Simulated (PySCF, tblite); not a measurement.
# C₈H₈N₂: infrared bands, NMR shifts and electronic excitations in gas and solvents, part 2 of 2

tblite 0.8.0 and PySCF 2.14.0. Atoms count from 0. Earlier steps stand in the parts before.

## 6. Ultraviolet spectrum: PBE0/def2-SVPD

Job settings and geometry (Å):

```
{"job": {"kind": "uv", "xc": "PBE0", "basis": "def2-SVPD", "ip": true, "dynamic": true}, "charge": 0, "multiplicity": 1}
C      2.081024     2.623269     0.345738
C      1.776210     1.450934     0.267465
C      1.427050     0.082168     0.176749
C      2.219344    -1.064561     0.188460
C      1.302660    -2.119659     0.066705
N      0.053578    -1.670214    -0.013574
N      0.136549    -0.353222     0.056947
C     -1.035802     0.464426    -0.030398
C     -2.341783    -0.079497     0.449334
C     -2.101276     0.108557    -1.020313
H      2.354098     3.660107     0.414615
H      3.301211    -1.102141     0.276739
H      1.497732    -3.190547     0.034805
H     -0.793926     1.514713     0.141709
H     -2.319644    -1.106138     0.822277
H     -3.015319     0.602211     0.974490
H     -2.603379     0.922969    -1.548544
H     -1.921509    -0.795460    -1.607419
```

Level: TDDFT PBE0/def2-SVPD, vertical, gas phase, core orbitals frozen in the response.

What it wrote:

```text
coarse grid: 15776 points
cycle   1  E = -418.1579354962  dE =  1.871e+00  |g| = 5.007e-01  |ddm| = 1.203e+01
cycle   2  E = -418.0940920255  dE =  6.384e-02  |g| = 7.518e-01  |ddm| = 2.898e+00
cycle   3  E = -418.2148561551  dE = -1.208e-01  |g| = 1.493e-01  |ddm| = 1.434e+00
cycle   4  E = -418.2196602687  dE = -4.804e-03  |g| = 6.141e-02  |ddm| = 3.582e-01
cycle   5  E = -418.2204198561  dE = -7.596e-04  |g| = 2.880e-02  |ddm| = 1.311e-01
cycle   6  E = -418.2206135724  dE = -1.937e-04  |g| = 7.151e-03  |ddm| = 5.790e-02
cycle   7  E = -418.2206254419  dE = -1.187e-05  |g| = 2.255e-03  |ddm| = 1.708e-02
cycle   8  E = -418.2206265775  dE = -1.136e-06  |g| = 7.783e-04  |ddm| = 6.913e-03
final grid: 154624 points
cycle   9  E = -418.2779987728  dE = -4.965e-05  |g| = 6.957e-03  |ddm| = 2.609e-01
cycle  10  E = -418.2779978644  dE =  9.084e-07  |g| = 7.336e-03  |ddm| = 4.217e-02
cycle  11  E = -418.2780117856  dE = -1.392e-05  |g| = 1.329e-03  |ddm| = 1.602e-02
cycle  12  E = -418.2780121626  dE = -3.770e-07  |g| = 4.860e-04  |ddm| = 2.922e-03
cycle  13  E = -418.2780122125  dE = -4.988e-08  |g| = 1.532e-04  |ddm| = 1.042e-03
cycle  14  E = -418.2780122177  dE = -5.241e-09  |g| = 6.267e-05  |ddm| = 3.947e-04
cycle  15  E = -418.2780122185  dE = -8.392e-10  |g| = 2.224e-05  |ddm| = 1.389e-04
converged SCF energy = -418.2780122185

Static polarisability (au): isotropic 106.879, principal 70.419 115.241 134.976

Singlet excitations
state   eV       nm        f      main configurations
  1   5.3668    231.0   0.23445   H->L 0.72, H-1->L 0.17
  2   5.5241    224.4   0.16198   H-1->L 0.76, H->L 0.15
  3   5.6060    221.2   0.00224   H->L+1 0.80, H-2->L 0.11
  4   5.8123    213.3   0.00074   H-2->L 0.84, H->L+1 0.12
  5   6.4598    191.9   0.00014   H-1->L+1 0.93
  6   6.5117    190.4   0.00301   H-3->L 0.78, H-4->L 0.11
  7   6.6390    186.8   0.00613   H->L+2 0.94
  8   6.8977    179.7   0.00117   H-1->L+2 0.93
  9   7.0080    176.9   0.15378   H->L+3 0.70, H-2->L+1 0.10
 10   7.1156    174.2   0.01411   H-5->L 0.43, H-1->L+3 0.35

Triplet excitations (Tamm-Dancoff, eV): 3.7235 4.3622 5.1066 5.3049
Vertical ionisation energy (delta-SCF) = 8.5620 eV
```

It took 4.9 min on 1 thread of Arm Neoverse V1, shared host; peak memory 1.1 GiB.

Frontier orbitals and where they lie:

| orbital | eV | atoms |
| --- | --- | --- |
| HOMO−3 | -8.83 | N5 28 %, C1 16 %, C0 14 % |
| HOMO−2 | -8.20 | N5 27 %, C0 25 %, C1 23 % |
| HOMO−1 | -7.07 | C3 26 %, N6 18 %, C4 16 % |
| HOMO | -6.83 | C0 19 %, N5 19 %, C2 16 % |
| LUMO | -0.75 | C0 19 %, C1 16 %, N6 14 % |
| LUMO+1 | 0.48 | C0 38 %, C1 32 %, H10 11 % |
| LUMO+2 | 0.82 | C0 22 %, H13 11 %, C1 10 % |

With each of the 10 states as a Gaussian band of 0.4 eV half-width at 1/e, the curve within the window shown has maxima at 228 nm (ε 16,000), 177 nm (ε 6,900) L/(mol cm). Beyond the last state computed it falls off for lack of states. The curve at chosen wavelengths:

| nm | ε (L/mol/cm) |
| --- | --- |
| 167 | 2545 |
| 171 | 4987 |
| 174 | 6454 |
| 178 | 6833 |
| 182 | 5454 |
| 185 | 3947 |
| 189 | 2186 |
| 193 | 1106 |
| 196 | 740 |
| 200 | 798 |
| 204 | 1572 |
| 207 | 2738 |
| 211 | 5145 |
| 215 | 8310 |
| 219 | 11617 |
| 222 | 13689 |
| 226 | 15327 |
| 230 | 15370 |
| 233 | 14420 |
| 237 | 12223 |
| 241 | 9531 |
| 244 | 7522 |
| 248 | 5163 |
| 252 | 3325 |
| 255 | 2302 |
| 259 | 1346 |

Leading natural transition orbitals of singlet state 1: the hole lies on C0, C4 about 16 % each; N6 15 %; C2 11 %; the particle on C0 20 %; C1, C2 about 14 % each; N5, N6 about 11 % each.

Further results of this job:

```csv
property,computed
dipole moment (D),1.64
polarisability (Å³),15.84
HOMO–LUMO gap (eV),6.08
−ε(HOMO) (eV),6.83
C6 with itself (au),4289
```

## 7. NMR shieldings: B97-2/pcSseg-1

The job, as its differences from that of step 6:

```diff
@@ -1,2 +1,2 @@
-{"job": {"kind": "uv", "xc": "PBE0", "basis": "def2-SVPD", "ip": true, "dynamic": true}, "charge": 0, "multiplicity": 1}
+{"job": {"kind": "nmr", "xc": "B97-2", "basis": "pcSseg-1", "pop": false}, "charge": 0, "multiplicity": 1}
 C      2.081024     2.623269     0.345738
```

Level: GIAO B97-2/pcSseg-1 NMR shielding, non-relativistic, gas phase.

What it wrote:

```text
coarse grid: 15776 points
cycle   1  E = -418.7389024774  dE =  1.898e+00  |g| = 5.168e-01  |ddm| = 4.180e+00
cycle   2  E = -418.6710797440  dE =  6.782e-02  |g| = 7.768e-01  |ddm| = 1.124e+00
cycle   3  E = -418.7976298073  dE = -1.266e-01  |g| = 1.665e-01  |ddm| = 7.137e-01
cycle   4  E = -418.8036154291  dE = -5.986e-03  |g| = 6.262e-02  |ddm| = 2.024e-01
cycle   5  E = -418.8043694151  dE = -7.540e-04  |g| = 3.065e-02  |ddm| = 6.107e-02
cycle   6  E = -418.8045862074  dE = -2.168e-04  |g| = 7.789e-03  |ddm| = 2.687e-02
cycle   7  E = -418.8046002318  dE = -1.402e-05  |g| = 2.412e-03  |ddm| = 8.051e-03
cycle   8  E = -418.8046014820  dE = -1.250e-06  |g| = 8.772e-04  |ddm| = 2.832e-03
final grid: 154624 points
cycle   9  E = -418.8485074378  dE = -7.884e-05  |g| = 3.340e-03  |ddm| = 7.651e-02
cycle  10  E = -418.8485023714  dE =  5.066e-06  |g| = 5.618e-03  |ddm| = 7.748e-03
cycle  11  E = -418.8485096898  dE = -7.318e-06  |g| = 8.916e-04  |ddm| = 5.286e-03
cycle  12  E = -418.8485098533  dE = -1.635e-07  |g| = 3.893e-04  |ddm| = 1.070e-03
cycle  13  E = -418.8485098859  dE = -3.255e-08  |g| = 1.610e-04  |ddm| = 4.198e-04
cycle  14  E = -418.8485098917  dE = -5.799e-09  |g| = 4.541e-05  |ddm| = 1.651e-04
cycle  15  E = -418.8485098921  dE = -4.513e-10  |g| = 1.362e-05  |ddm| = 4.279e-05
converged SCF energy = -418.8485098921

GIAO shielding tensors (ppm)
atom      isotropic    diamagn.    paramagn.     s11        s22        s33       span
  0 C       91.951     260.197    -168.246     23.800     57.448    194.606    170.806
  1 C      110.105     248.126    -138.021     15.306     17.234    297.773    282.467
  2 C       58.295     248.963    -190.668     -9.071     57.289    126.668    135.740
  3 C       68.124     261.838    -193.713     -5.157     60.391    149.139    154.295
  4 C       45.932     250.776    -204.845    -35.090     41.834    131.051    166.141
  5 N      -64.218     321.392    -385.610   -308.135    -77.370    192.851    500.986
  6 N       19.566     329.821    -310.255    -85.426     21.884    122.239    207.665
  7 C      151.276     241.802     -90.526    110.115    134.544    209.171     99.056
  8 C      175.097     254.231     -79.134    145.923    171.557    207.811     61.888
  9 C      173.379     253.679     -80.300    141.429    171.130    207.577     66.148
 10 H       27.711      33.376      -5.665     23.640     24.540     34.953     11.313
 11 H       24.859      31.667      -6.807     22.313     24.529     27.736      5.423
 12 H       24.077      29.801      -5.724     21.211     25.108     25.913      4.702
 13 H       27.538      31.375      -3.837     19.236     28.846     34.533     15.297
 14 H       29.740      30.619      -0.879     23.380     28.216     37.623     14.243
 15 H       30.472      29.771       0.702     24.634     26.536     40.248     15.615
 16 H       30.508      29.899       0.610     24.841     26.445     40.238     15.397
 17 H       30.208      30.723      -0.516     24.187     28.740     37.696     13.508
```

Run time: 35 s. Hardware: 1 thread of Arm Neoverse V1, shared host; peak memory 1 GiB.

In short: δ C4 137.8, C2 125.4, C3 115.6, C0 91.7, H12 7.30, H11 6.52 ppm.

## 8. Nuclear shieldings: PBE0/pcSseg-1 in acetone

The job, as its differences from that of step 7:

```diff
@@ -1,2 +1,2 @@
-{"job": {"kind": "nmr", "xc": "B97-2", "basis": "pcSseg-1", "pop": false}, "charge": 0, "multiplicity": 1}
+{"job": {"kind": "nmr", "xc": "PBE0", "basis": "pcSseg-1", "solvent": "acetone", "pop": true}, "charge": 0, "multiplicity": 1}
 C      2.081024     2.623269     0.345738
```

With the program's defaults for keys left out, this is: GIAO PBE0/pcSseg-1 NMR shielding, non-relativistic, IEF-PCM acetone.

What it wrote:

```text
coarse grid: 15776 points
cycle   1  E = -418.3932616412  dE =  1.958e+00  |g| = 5.096e-01  |ddm| = 4.166e+00
cycle   2  E = -418.3378310337  dE =  5.543e-02  |g| = 7.355e-01  |ddm| = 1.019e+00
cycle   3  E = -418.4521526956  dE = -1.143e-01  |g| = 1.282e-01  |ddm| = 6.185e-01
cycle   4  E = -418.4554835661  dE = -3.331e-03  |g| = 5.151e-02  |ddm| = 1.428e-01
cycle   5  E = -418.4560351390  dE = -5.516e-04  |g| = 2.103e-02  |ddm| = 4.722e-02
cycle   6  E = -418.4561313046  dE = -9.617e-05  |g| = 5.916e-03  |ddm| = 1.889e-02
cycle   7  E = -418.4561390935  dE = -7.789e-06  |g| = 1.626e-03  |ddm| = 5.540e-03
final grid: 154624 points
cycle   8  E = -418.5146478988  dE = -4.503e-05  |g| = 8.067e-03  |ddm| = 6.687e-02
cycle   9  E = -418.5146398165  dE =  8.082e-06  |g| = 1.016e-02  |ddm| = 1.662e-02
cycle  10  E = -418.5146635088  dE = -2.369e-05  |g| = 2.046e-03  |ddm| = 9.435e-03
cycle  11  E = -418.5146644938  dE = -9.850e-07  |g| = 3.861e-04  |ddm| = 1.817e-03
cycle  12  E = -418.5146645232  dE = -2.937e-08  |g| = 1.525e-04  |ddm| = 3.873e-04
cycle  13  E = -418.5146645278  dE = -4.644e-09  |g| = 6.615e-05  |ddm| = 1.492e-04
cycle  14  E = -418.5146645288  dE = -1.021e-09  |g| = 1.714e-05  |ddm| = 6.155e-05
cycle  15  E = -418.5146645289  dE = -6.594e-11  |g| = 3.767e-06  |ddm| = 1.755e-05
converged SCF energy = -418.5146645289

GIAO shielding tensors (ppm)
atom      isotropic    diamagn.    paramagn.     s11        s22        s33       span
  0 C       86.210     259.706    -173.497     15.392     48.861    194.375    178.984
  1 C      109.442     248.794    -139.352     13.227     15.230    299.868    286.640
  2 C       55.991     248.595    -192.605    -14.369     55.705    126.636    141.005
  3 C       65.979     261.546    -195.567     -8.122     55.909    150.152    158.274
  4 C       43.174     250.472    -207.298    -38.939     36.041    132.420    171.360
  5 N      -61.454     322.420    -383.875   -298.086    -80.824    194.547    492.634
  6 N       13.810     329.830    -316.020    -91.338     11.385    121.383    212.721
  7 C      151.680     241.721     -90.041    109.424    134.784    210.832    101.409
  8 C      175.925     254.533     -78.608    145.910    173.077    208.787     62.876
  9 C      174.097     253.924     -79.826    140.913    172.844    208.536     67.623
 10 H       27.010      32.733      -5.723     22.793     23.625     34.613     11.820
 11 H       24.427      31.261      -6.834     21.738     24.147     27.395      5.657
 12 H       23.708      29.358      -5.649     20.696     24.752     25.677      4.980
 13 H       27.194      30.766      -3.572     18.829     28.343     34.411     15.583
 14 H       29.781      30.593      -0.812     23.397     28.195     37.750     14.353
 15 H       30.054      29.370       0.684     24.081     25.899     40.182     16.101
 16 H       30.097      29.484       0.613     24.293     25.822     40.177     15.884
 17 H       30.191      30.611      -0.419     24.148     28.645     37.781     13.632
```

Wall time 37 s (1 thread of Arm Neoverse V1, shared host); peak memory 1.1 GiB.

This run: δ C4 142.3, C2 129.4, C3 119.5, C0 99.2, H12 7.53, H11 6.81 ppm.

## 9. Shielding tensors: PBE0/pcSseg-1 in water

The job, as its differences from that of step 8:

```diff
@@ -1,2 +1,2 @@
-{"job": {"kind": "nmr", "xc": "PBE0", "basis": "pcSseg-1", "solvent": "acetone", "pop": true}, "charge": 0, "multiplicity": 1}
+{"job": {"kind": "nmr", "xc": "PBE0", "basis": "pcSseg-1", "solvent": "water", "pop": false}, "charge": 0, "multiplicity": 1}
 C      2.081024     2.623269     0.345738
```

Level: GIAO PBE0/pcSseg-1 NMR shielding, non-relativistic, IEF-PCM water.

What it wrote:

```text
coarse grid: 15776 points
cycle   1  E = -418.3939322889  dE =  1.957e+00  |g| = 5.091e-01  |ddm| = 4.166e+00
cycle   2  E = -418.3390837359  dE =  5.485e-02  |g| = 7.332e-01  |ddm| = 1.015e+00
cycle   3  E = -418.4528345703  dE = -1.138e-01  |g| = 1.266e-01  |ddm| = 6.140e-01
cycle   4  E = -418.4560777703  dE = -3.243e-03  |g| = 5.085e-02  |ddm| = 1.402e-01
cycle   5  E = -418.4566162507  dE = -5.385e-04  |g| = 2.059e-02  |ddm| = 4.662e-02
cycle   6  E = -418.4567081907  dE = -9.194e-05  |g| = 5.861e-03  |ddm| = 1.854e-02
cycle   7  E = -418.4567158392  dE = -7.648e-06  |g| = 1.593e-03  |ddm| = 5.459e-03
final grid: 154624 points
cycle   8  E = -418.5152213453  dE = -4.519e-05  |g| = 8.027e-03  |ddm| = 6.691e-02
cycle   9  E = -418.5152137641  dE =  7.581e-06  |g| = 1.002e-02  |ddm| = 1.647e-02
cycle  10  E = -418.5152368425  dE = -2.308e-05  |g| = 2.006e-03  |ddm| = 9.275e-03
cycle  11  E = -418.5152377887  dE = -9.462e-07  |g| = 3.863e-04  |ddm| = 1.779e-03
cycle  12  E = -418.5152378183  dE = -2.962e-08  |g| = 1.496e-04  |ddm| = 3.849e-04
cycle  13  E = -418.5152378228  dE = -4.479e-09  |g| = 6.460e-05  |ddm| = 1.470e-04
cycle  14  E = -418.5152378238  dE = -9.696e-10  |g| = 1.711e-05  |ddm| = 6.012e-05
converged SCF energy = -418.5152378238

GIAO shielding tensors (ppm)
atom      isotropic    diamagn.    paramagn.     s11        s22        s33       span
  0 C       85.968     259.645    -173.677     15.053     48.433    194.419    179.365
  1 C      109.541     248.860    -139.319     13.358     15.394    299.871    286.513
  2 C       55.942     248.605    -192.663    -14.495     55.681    126.640    141.134
  3 C       65.957     261.490    -195.533     -8.085     55.758    150.199    158.284
  4 C       43.112     250.456    -207.344    -38.968     35.817    132.488    171.456
  5 N      -60.819     322.510    -383.329   -296.465    -80.594    194.602    491.067
  6 N       13.659     329.838    -316.178    -91.282     10.928    121.332    212.614
  7 C      151.673     241.747     -90.074    109.370    134.772    210.877    101.508
  8 C      175.924     254.561     -78.637    145.891    173.088    208.793     62.902
  9 C      174.091     253.947     -79.856    140.866    172.868    208.539     67.673
 10 H       26.973      32.715      -5.743     22.746     23.575     34.597     11.851
 11 H       24.409      31.241      -6.832     21.712     24.133     27.382      5.670
 12 H       23.694      29.338      -5.644     20.676     24.737     25.670      4.994
 13 H       27.176      30.738      -3.563     18.810     28.315     34.402     15.592
 14 H       29.798      30.613      -0.815     23.418     28.216     37.759     14.341
 15 H       30.031      29.343       0.688     24.052     25.867     40.174     16.122
 16 H       30.075      29.457       0.618     24.264     25.791     40.169     15.904
 17 H       30.204      30.625      -0.421     24.165     28.661     37.787     13.622
```

It took 34 s on 1 thread of Arm Neoverse V1, shared host; peak memory 1.1 GiB.

Key values: δ C4 142.4, C2 129.6, C3 119.5, C0 99.5, H12 7.54, H11 6.83 ppm.

## 10. Excited states and response: PBE0/def2-SVPD in acetone

The job, as its differences from that of step 9:

```diff
@@ -1,2 +1,2 @@
-{"job": {"kind": "nmr", "xc": "PBE0", "basis": "pcSseg-1", "solvent": "water", "pop": false}, "charge": 0, "multiplicity": 1}
+{"job": {"kind": "uv", "xc": "PBE0", "basis": "def2-SVPD", "solvent": "acetone", "nstates": 6, "ntriplets": 0}, "charge": 0, "multiplicity": 1}
 C      2.081024     2.623269     0.345738
```

With the program's defaults for keys left out, this is: TDDFT PBE0/def2-SVPD, vertical, IEF-PCM acetone (non-equilibrium linear response), core orbitals frozen in the response.

What it wrote:

```text
coarse grid: 15776 points
cycle   1  E = -418.1687358283  dE =  1.861e+00  |g| = 4.917e-01  |ddm| = 1.206e+01
cycle   2  E = -418.1136618878  dE =  5.507e-02  |g| = 7.151e-01  |ddm| = 2.729e+00
cycle   3  E = -418.2250515271  dE = -1.114e-01  |g| = 1.225e-01  |ddm| = 1.352e+00
cycle   4  E = -418.2281923030  dE = -3.141e-03  |g| = 5.057e-02  |ddm| = 3.007e-01
cycle   5  E = -418.2287396857  dE = -5.474e-04  |g| = 2.074e-02  |ddm| = 1.139e-01
cycle   6  E = -418.2288367732  dE = -9.709e-05  |g| = 5.568e-03  |ddm| = 4.383e-02
cycle   7  E = -418.2288438498  dE = -7.077e-06  |g| = 1.582e-03  |ddm| = 1.293e-02
final grid: 154624 points
cycle   8  E = -418.2861573739  dE = -4.731e-05  |g| = 7.759e-03  |ddm| = 2.643e-01
cycle   9  E = -418.2861484216  dE =  8.952e-06  |g| = 1.003e-02  |ddm| = 4.850e-02
cycle  10  E = -418.2861722059  dE = -2.378e-05  |g| = 2.066e-03  |ddm| = 2.333e-02
cycle  11  E = -418.2861732398  dE = -1.034e-06  |g| = 3.553e-04  |ddm| = 4.545e-03
cycle  12  E = -418.2861732652  dE = -2.541e-08  |g| = 1.489e-04  |ddm| = 1.071e-03
cycle  13  E = -418.2861732698  dE = -4.532e-09  |g| = 6.740e-05  |ddm| = 3.721e-04
cycle  14  E = -418.2861732709  dE = -1.091e-09  |g| = 1.751e-05  |ddm| = 1.659e-04
cycle  15  E = -418.2861732709  dE = -7.560e-11  |g| = 3.764e-06  |ddm| = 4.825e-05
converged SCF energy = -418.2861732709

Static polarisability (au): isotropic 145.657, principal 96.930 151.805 188.235

Singlet excitations
state   eV       nm        f      main configurations
  1   5.3042    233.7   0.29386   H->L 0.80, H-1->L 0.13
  2   5.4636    226.9   0.23872   H-1->L 0.82, H->L 0.11
  3   5.6960    217.7   0.00087   H->L+1 0.57, H-2->L 0.31
  4   5.8412    212.3   0.00057   H-2->L 0.65, H->L+1 0.29
  5   6.5187    190.2   0.00015   H-1->L+1 0.89, H->L+1 0.10
  6   6.5951    188.0   0.00475   H-4->L 0.51, H-3->L 0.41
```

It took 59 s on 1 thread of Arm Neoverse V1, shared host; peak memory 1.2 GiB.

This run: HOMO -6.97 eV, LUMO -0.86 eV; lowest singlet 5.30 eV.

## 11. Run by run: NMR shifts

Shifts (ppm) of some atoms, chosen among heavy atoms and hydrogens apart, with basis size and wall time:

```
                     run     C4     C2    C0   H11   H10     N5     N6  functions  time
           PBE0/pcSseg-1  140.5  128.0  95.2  6.57  3.69  335.1  249.0        210  46 s
          B97-2/pcSseg-1  137.8  125.4  91.7  6.52  3.66  327.1  243.3        210  35 s
PBE0/pcSseg-1 in acetone  142.3  129.4  99.2  6.81  4.23  329.9  254.6        210  37 s
  PBE0/pcSseg-1 in water  142.4  129.6  99.5  6.83  4.27  329.4  254.9        210  34 s
```

The continuum's effect on the ground state:

```csv
solvent,ε,polarisation energy (Eh),μ (D)
acetone,20.49,-0.0097,2.35
water,78.36,-0.0105,2.41
```

## 12. Side by side: electronic excitations

Excitations and ground-state properties, with basis size and wall time:

| run | lowest singlet (eV) | brightest (eV) | f | gap (eV) | α (Å³) | μ (D) | functions | time |
| --- | --- | --- | --- | --- | --- | --- | --- | --- |
| PBE0/def2-SVPD | 5.37 | 5.37 | 0.234 | 6.08 | 15.84 | 1.64 | 264 | 4.9 min |
| PBE0/def2-SVPD in acetone | 5.30 | 5.30 | 0.294 | 6.11 | 21.58 | 2.37 | 264 | 59 s |

## 13. What came out

What follows sums up all 2 parts.

| quantity | value |
| --- | --- |
| strongest single infrared mode (GFN2-xTB) | 1345 cm⁻¹, 35 km/mol |
| zero-point energy (GFN2-xTB) | 87.3 kcal/mol |
| point group | C1 |
| rotational constants (main isotopes) | 1.94, 1.29, 0.83 GHz |
| ¹³C shifts against TMS (PBE0/pcSseg-1, means over atoms taken as alike) | 140.5, 128.0, 118.2, 95.2, 75.9, 32.6, 9.4 ppm |
| ¹H shifts against TMS (PBE0/pcSseg-1, means over atoms taken as alike) | 7.34, 6.57, 3.86, 3.69, 1.40, 0.89 ppm |
| ¹⁵N shifts against NH3 (PBE0/pcSseg-1) | 335.1, 249.0 ppm |
| potential on the surface of density 0.002 e/bohr³, 1st and 99th percentile | -1.34 V and 1.57 V |
| lowest singlet (PBE0/def2-SVPD) | 5.37 eV (231 nm), f = 0.234 |
| lowest triplet | 3.72 eV |
| vertical ionisation energy (ΔSCF) | 8.56 eV |
| range of the shift of N6 (PBE0/pcSseg-1 runs) | 249.0 to 254.9 ppm |
| range of the lowest singlet | 5.30 to 5.37 eV |

Relaxing lowered the energy by 0.595 eV in 122 steps; the close pair that moved most is C8–H15, from 1.124 to 1.079 Å (GFN2-xTB). No mode is imaginary among the 48: a minimum at this level. The strongest single mode, at 1345 cm⁻¹, has its largest shares on N6, N5 and C2 (the list is cut at 3 atoms). Unscaled tight-binding wavenumbers are off by several per cent, some by more. Its intensities can rank the bands wrongly. The start of the PBE0/def2-SVP relaxation was shaken at random by about 0.01 Å, so part of the energy gained, and of the first lengths quoted, undoes that. The optimisation took 7 steps and gained 0.221 eV; among the close pairs (by a distance rule), C3–H11 changed most, from 1.044 to 1.086 Å (PBE0/def2-SVP). At PBE0/pcSseg-1: The largest span, 513 ppm, is at N5, where the paramagnetic term is -391 ppm. The orbital energy would give 6.83 eV for ionisation, ΔSCF gives 8.56 eV. At one level, PBE0/pcSseg-1: In ppm, N6 moves most: its shift spreads over 5.9 ppm, from 249.0 (PBE0/pcSseg-1) to 254.9 (PBE0/pcSseg-1 in water). Part of that comes from the computed reference. Each shift counts from a reference computed in the same medium, and that reference moves with the solvent too, so shifts and shieldings show the solvent's effect differently. The continuum holds electrostatics alone: no hydrogen bonds to the solvent, and the gas-phase geometry is kept. The lowest singlet runs from 5.30 eV (PBE0/def2-SVPD in acetone) to 5.37 eV (PBE0/def2-SVPD), while the orbital gap spans 6.08 to 6.11 eV. The lowest state need not be the same one in every run. The runs solved for a few states only, so the brightest column depends on that window. The conformer search found further structures of the same energy, which may be mirror or relabelled copies of this one.
